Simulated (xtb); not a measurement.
# GFN1-xTB run of TaSF3 (SMILES [F][Ta]([F])([F])=[S])

What is the solvation energy at fixed shape (GBSA, acetonitrile) of TaSF3 at GFN1-xTB? 

The calculation is run with xtb 6.7.1.

9 further runs of the same task are left out: 3 that didn't finish, 6 set aside as unsound or not needed.

### 1 Starting point

TaSF3 has 5 atoms, charge 0, and is taken as a singlet. As SMILES, `[F][Ta]([F])([F])=[S]`. The shape was relaxed beforehand at GFN2-xTB.

Bond lengths: F1–Ta2 1.847 Å, Ta2–F3 1.849 Å, Ta2–F4 1.847 Å, Ta2–S5 2.238 Å. Angles: F1–Ta2–F3 116.2°, F1–Ta2–F4 116.5°, F1–Ta2–S5 101.2°, F3–Ta2–F4 116.1°, F3–Ta2–S5 101.2°, F4–Ta2–S5 101.3°.

### 2 The energy at GFN1-xTB

The input, detailed.inp:

```
$chrg 0
$spin 0
$end
```

The input, mol.coord:

```
$coord
     -1.602393267376     -0.075381175111      3.201744075692  f
     -0.111966272884     -0.436980269058      0.065705777353  ta
      2.944344480257     -2.127529260149     -0.006009329076  f
     -2.260055753269     -1.030051916011     -2.621465874603  f
      1.124368146891      3.530480832332     -0.718190413664  s
$end
```

On the command line:

```console
$ xtb mol.coord --scc --dipole --gfn 1 -I detailed.inp | tee mol.out
```

Standard output:

```text
* xtb version 6.7.1
[...]
          :  # basis functions                  32          :
[...]
          :  # electrons                        32          :
[...]
          :  Hamiltonian                  GFN1-xTB          :
[...]
          :  net charge                          0          :
          :  unpaired electrons                  0          :
[...]
   *** convergence criteria satisfied after 9 iterations ***
[...]
         ::                     SUMMARY                     ::
         :::::::::::::::::::::::::::::::::::::::::::::::::::::
         :: total energy             -21.260103814310 Eh    ::
         :: gradient norm              0.046605539771 Eh/a0 ::
         :: HOMO-LUMO gap              3.033952911566 eV    ::
         ::.................................................::
         :: SCC energy               -21.291965756679 Eh    ::
         :: -> electrostatic           0.135607103837 Eh    ::
         :: repulsion energy           0.033251755414 Eh    ::
         :: dispersion energy         -0.001389813045 Eh    ::
         :: halogen bond corr.         0.000000000000 Eh    ::
         :: add. restraining           0.000000000000 Eh    ::
         :: total charge               0.000000000000 e     ::
         :::::::::::::::::::::::::::::::::::::::::::::::::::::
[...]
        16        2.0000           -0.4156565             -11.3106 (HOMO)
        17                         -0.3041608              -8.2766 (LUMO)
[...]
     #   Z sym  total        # sym  WBO       # sym  WBO       # sym  WBO
 ---------------------------------------------------------------------------
     1   9      0.962 --     2      0.876
     2  73      5.003 --     5      2.375     3      0.876     4      0.876
                             1      0.876
     3   9      0.962 --     2      0.876
     4   9      0.962 --     2      0.876
     5  16      2.523 --     2      2.375
 ---------------------------------------------------------------------------
[...]
          | TOTAL ENERGY              -21.260103814310 Eh   |
          | GRADIENT NORM               0.046605539771 Eh/α |
          | HOMO-LUMO GAP               3.033952911566 eV   |
           -------------------------------------------------
[...]
```

Standard error:

```text
normal termination of xtb
```

Wall time 0.022 s (1 thread of Arm Neoverse V1, shared host).

### 3 A single-point energy at GFN1-xTB (GBSA acetonitrile)

The input, coord:

```
$coord
     -1.602393267376     -0.075381175111      3.201744075692  f
     -0.111966272884     -0.436980269058      0.065705777353  ta
      2.944344480257     -2.127529260149     -0.006009329076  f
     -2.260055753269     -1.030051916011     -2.621465874603  f
      1.124368146891      3.530480832332     -0.718190413664  s
$end
```

On the command line:

```console
$ xtb coord --gbsa acetonitrile --dipole --gfn 1 --chrg 0 --uhf 0 --sp > xtb.out
```

Standard output:

```text
* xtb version 6.7.1
[...]
      * Solvation model:               GBSA
        Solvent                        acetonitrile
[...]
        Solvent mass                       4.1050E+01 g/mol
[...]
          :  # basis functions                  32          :
[...]
          :  # electrons                        32          :
[...]
          :  Hamiltonian                  GFN1-xTB          :
[...]
          :  net charge                          0          :
          :  unpaired electrons                  0          :
[...]
   *** convergence criteria satisfied after 9 iterations ***
[...]
         ::                     SUMMARY                     ::
         :::::::::::::::::::::::::::::::::::::::::::::::::::::
         :: total energy             -21.268138812790 Eh    ::
         :: w/o Gsasa/hb/shift       -21.264394040048 Eh    ::
         :: gradient norm              0.042537407319 Eh/a0 ::
         :: HOMO-LUMO gap              3.060239047571 eV    ::
         ::.................................................::
         :: SCC energy               -21.300000755159 Eh    ::
         :: -> electrostatic           0.139704974072 Eh    ::
         :: -> Gsolv                  -0.008154474154 Eh    ::
         ::    -> Gelec               -0.004409701413 Eh    ::
         ::    -> Gsasa               -0.007964960004 Eh    ::
         ::    -> Ghb                  0.000000000000 Eh    ::
         ::    -> Gshift               0.004220187262 Eh    ::
         :: repulsion energy           0.033251755414 Eh    ::
         :: dispersion energy         -0.001389813045 Eh    ::
         :: halogen bond corr.         0.000000000000 Eh    ::
[...]
        16        2.0000           -0.4151375             -11.2965 (HOMO)
        17                         -0.3026758              -8.2362 (LUMO)
[...]
     #   Z sym  total        # sym  WBO       # sym  WBO       # sym  WBO
 ---------------------------------------------------------------------------
     1   9      0.955 --     2      0.871
     2  73      4.966 --     5      2.353     4      0.871     1      0.871
                             3      0.871
     3   9      0.954 --     2      0.871
     4   9      0.955 --     2      0.871
     5  16      2.498 --     2      2.353
 ---------------------------------------------------------------------------
[...]
          | TOTAL ENERGY              -21.268138812790 Eh   |
          | GRADIENT NORM               0.042537407319 Eh/α |
          | HOMO-LUMO GAP               3.060239047571 eV   |
           -------------------------------------------------
[...]
```

Standard error:

```text
normal termination of xtb
```

Run time: 0.022 s. Hardware: 1 thread of Arm Neoverse V1, shared host.

### 4 Outcome

Level: GFN1-xTB.

| quantity | value |
| --- | --- |
| gas phase: total energy | -21.26010 Eh |
| gas phase: dipole moment | 4.02 D |
| gas phase: HOMO energy | -11.31 eV |
| gas phase: LUMO energy | -8.28 eV |
| gas phase: HOMO–LUMO gap | 3.03 eV |
| gas phase: dispersion energy | -3.65 kJ/mol |
| GBSA, acetonitrile: total energy | -21.26814 Eh |
| GBSA, acetonitrile: dipole moment | 4.25 D |
| GBSA, acetonitrile: HOMO energy | -11.30 eV |
| GBSA, acetonitrile: LUMO energy | -8.24 eV |
| GBSA, acetonitrile: HOMO–LUMO gap | 3.06 eV |
| GBSA, acetonitrile: dispersion energy | -3.65 kJ/mol |
| GBSA, acetonitrile: solvent term in the energy | -21.4 kJ/mol |
| energy change from gas to solvent at fixed shape | -0.219 eV |

**Reading.** The solvent model (GBSA, acetonitrile) lowers the energy by 0.22 eV (−21.1 kJ/mol) at the same shape.
